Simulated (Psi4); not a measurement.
# InF (SMILES [F][In]): MP2/def2-TZVPPD (density fitting, core potential, density fitting for correlation, sweep point 5)

What is the energy change on altering one bond length of InF at MP2/def2-TZVPPD (density fitting, core potential, density fitting for correlation, sweep point 5)? Input form: a Python script.

The results are computed with Psi4 1.11.

## Step 1: Starting point

InF: 2 atoms, total charge 0, spin state singlet. As SMILES, `[F][In]`. Geometry: a GFN2-xTB relaxation, a rough one for these elements and not checked as a minimum.

Bond lengths: F1–In2 2.025 Å.

## Step 2: A single-point energy at MP2/def2-TZVPPD (density fitting, core potential, density fitting for correlation, sweep point 5)

The input, calc.py:

```python
import psi4

psi4.set_memory(1600000000)
psi4.set_num_threads(1)
psi4.core.set_output_file('run.log', False)

mol = psi4.geometry("""
0 1
F      0.00000000     0.00000000     0.00000000
In     0.00000000     0.00000000     3.82762137
units au
symmetry c1
""")

psi4.set_options({
    'basis': 'def2-TZVPPD',
    'puream': True,
    'scf_type': 'df',
    'num_frozen_docc': 5,
})

E, wfn = psi4.energy('mp2', return_wfn=True)
print(f'mp2 energy: {E:.10f} Eh')
```

Run with:

```sh
$ python calc.py
```

run.log:

```text
[...]
    !!!  WARNING: ECP capability is in beta. Please check occupations closely.  !!!
[...]
  Running in c1 symmetry.
[...]
  Nuclear repulsion =   49.377924755394496
[...]
  Multiplicity = 1
[...]
  Nalpha       = 15
  Nbeta        = 15
[...]
    Number of basis functions: 96
[...]
   @DF-RHF iter   1:  -288.62781503936520   -1.32855e+00   6.12136e-03 DIIS/ADIIS
[...]
   @DF-RHF iter  11:  -288.75653382170276   -1.56319e-11   4.96547e-09 DIIS
[...]
    Orbital Energies [Eh]
    ---------------------
    Doubly Occupied:
       1A    -26.177468     2A     -5.387016     3A     -3.643296
       4A     -3.643296     5A     -3.635465     6A     -1.445335
       7A     -1.030775     8A     -1.030775     9A     -1.023412
      10A     -1.023412    11A     -1.021152    12A     -0.572816
      13A     -0.534021    14A     -0.534021    15A     -0.354758
[...]
  @DF-RHF Final Energy:  -288.75653382170276
   => Energetics <=
    Nuclear Repulsion Energy =             49.3779247553944955
    One-Electron Energy =                -574.1548775989658679
    Two-Electron Energy =                 236.0204190218686051
    Total Energy =                       -288.7565338217027602
[...]
 Multipole Moments:
 ------------------------------------------------------------------------------------
     Multipole            Electronic (a.u.)      Nuclear  (a.u.)        Total (a.u.)
 ------------------------------------------------------------------------------------
 L = 1.  Multiply by 2.5417464519 to convert [e a0] to [Debye]
 Dipole X            :         -0.0000000            0.0000000           -0.0000000
 Dipole Y            :          0.0000000            0.0000000            0.0000000
 Dipole Z            :         19.5426241          -18.1564068            1.3862172
 Magnitude           :                                                    1.3862172
[...]
```

On the terminal:

```text
mp2 energy: -289.2847718063 Eh
```

Run time: 3.6 s. Hardware: 1 thread of Intel Xeon Platinum 8488C (Sapphire Rapids), shared host; peak memory 0.22 GiB.

## Step 3: The distorted shape at the same level

The input, calc.py:

```python
import psi4

psi4.set_memory('1600 MB')
psi4.set_num_threads(1)
psi4.set_output_file('psi4.out', False)

m = psi4.geometry("""
F      0.00000000     0.00000000    -1.91374454
In     0.00000000     0.00000000     3.82762137
units bohr
symmetry c1
""")

psi4.set_options({
    'basis': 'def2-TZVPPD',
    'reference': 'rhf',
    'puream': True,
    'scf_type': 'df',
    'num_frozen_docc': 5,
})

energy_value = psi4.energy("mp2")
print(f'total energy {energy_value:.8f} hartree = {energy_value * 27.211386:.5f} eV')
```

Run with:

```sh
$ python calc.py
```

psi4.out:

```text
[...]
    !!!  WARNING: ECP capability is in beta. Please check occupations closely.  !!!
[...]
  Running in c1 symmetry.
[...]
  Nuclear repulsion =   32.918995751657285
[...]
  Multiplicity = 1
[...]
  Nalpha       = 15
  Nbeta        = 15
[...]
    Number of basis functions: 96
[...]
   @DF-RHF iter   1:  -288.52598638906244   -1.38182e+00   6.34919e-03 DIIS/ADIIS
[...]
   @DF-RHF iter  12:  -288.66815023443866   -2.04636e-12   2.94828e-09 DIIS
[...]
    Orbital Energies [Eh]
    ---------------------
    Doubly Occupied:
       1A    -26.047804     2A     -5.463250     3A     -3.716817
       4A     -3.716817     5A     -3.713825     6A     -1.287951
       7A     -1.101885     8A     -1.101885     9A     -1.098630
      10A     -1.098630    11A     -1.097451    12A     -0.464117
      13A     -0.394534    14A     -0.394533    15A     -0.380962
[...]
  @DF-RHF Final Energy:  -288.66815023443866
   => Energetics <=
    Nuclear Repulsion Energy =             32.9189957516572846
    One-Electron Energy =                -541.0161071748971153
    Two-Electron Energy =                 219.4289611888011677
    Total Energy =                       -288.6681502344386558
[...]
 Multipole Moments:
 ------------------------------------------------------------------------------------
     Multipole            Electronic (a.u.)      Nuclear  (a.u.)        Total (a.u.)
 ------------------------------------------------------------------------------------
 L = 1.  Multiply by 2.5417464519 to convert [e a0] to [Debye]
 Dipole X            :          0.0000000            0.0000000            0.0000000
 Dipole Y            :         -0.0000000            0.0000000           -0.0000000
 Dipole Z            :         31.5709837          -27.2342965            4.3366873
 Magnitude           :                                                    4.3366873
[...]
```

The script printed:

```text
total energy -289.20025122 hartree = -7869.53967 eV
```

It took 4.5 s on 1 thread of Intel Xeon Platinum 8488C (Sapphire Rapids), shared host; peak memory 0.22 GiB.

## Step 4: Results

At MP2/def2-TZVPPD (density fitting, core potential, density fitting for correlation, sweep point 5), 5 core orbitals frozen:

| quantity | value |
| --- | --- |
| first shape: total energy | -289.28477 Eh |
| first shape: HOMO energy (Hartree–Fock orbitals) | -9.65 eV |
| first shape: LUMO energy (Hartree–Fock orbitals) | 0.44 eV |
| first shape: HOMO–LUMO gap (Hartree–Fock orbitals) | 10.10 eV |
| first shape: correlation energy (5 core orbitals frozen) | -528.2 mEh |
| distorted shape: total energy | -289.20025 Eh |
| distorted shape: HOMO energy (Hartree–Fock orbitals) | -10.37 eV |
| distorted shape: LUMO energy (Hartree–Fock orbitals) | -0.70 eV |
| distorted shape: HOMO–LUMO gap (Hartree–Fock orbitals) | 9.66 eV |
| distorted shape: correlation energy (5 core orbitals frozen) | -532.1 mEh |
| energy change with the F1–In2 bond stretched from 2.025 to 3.038 Å | 2.300 eV |

**Reading.** With the F1–In2 bond stretched from 2.025 to 3.038 Å the energy rises by 2.30 eV (53 kcal/mol). The first shape isn't relaxed at this level, so the change isn't measured from a minimum.
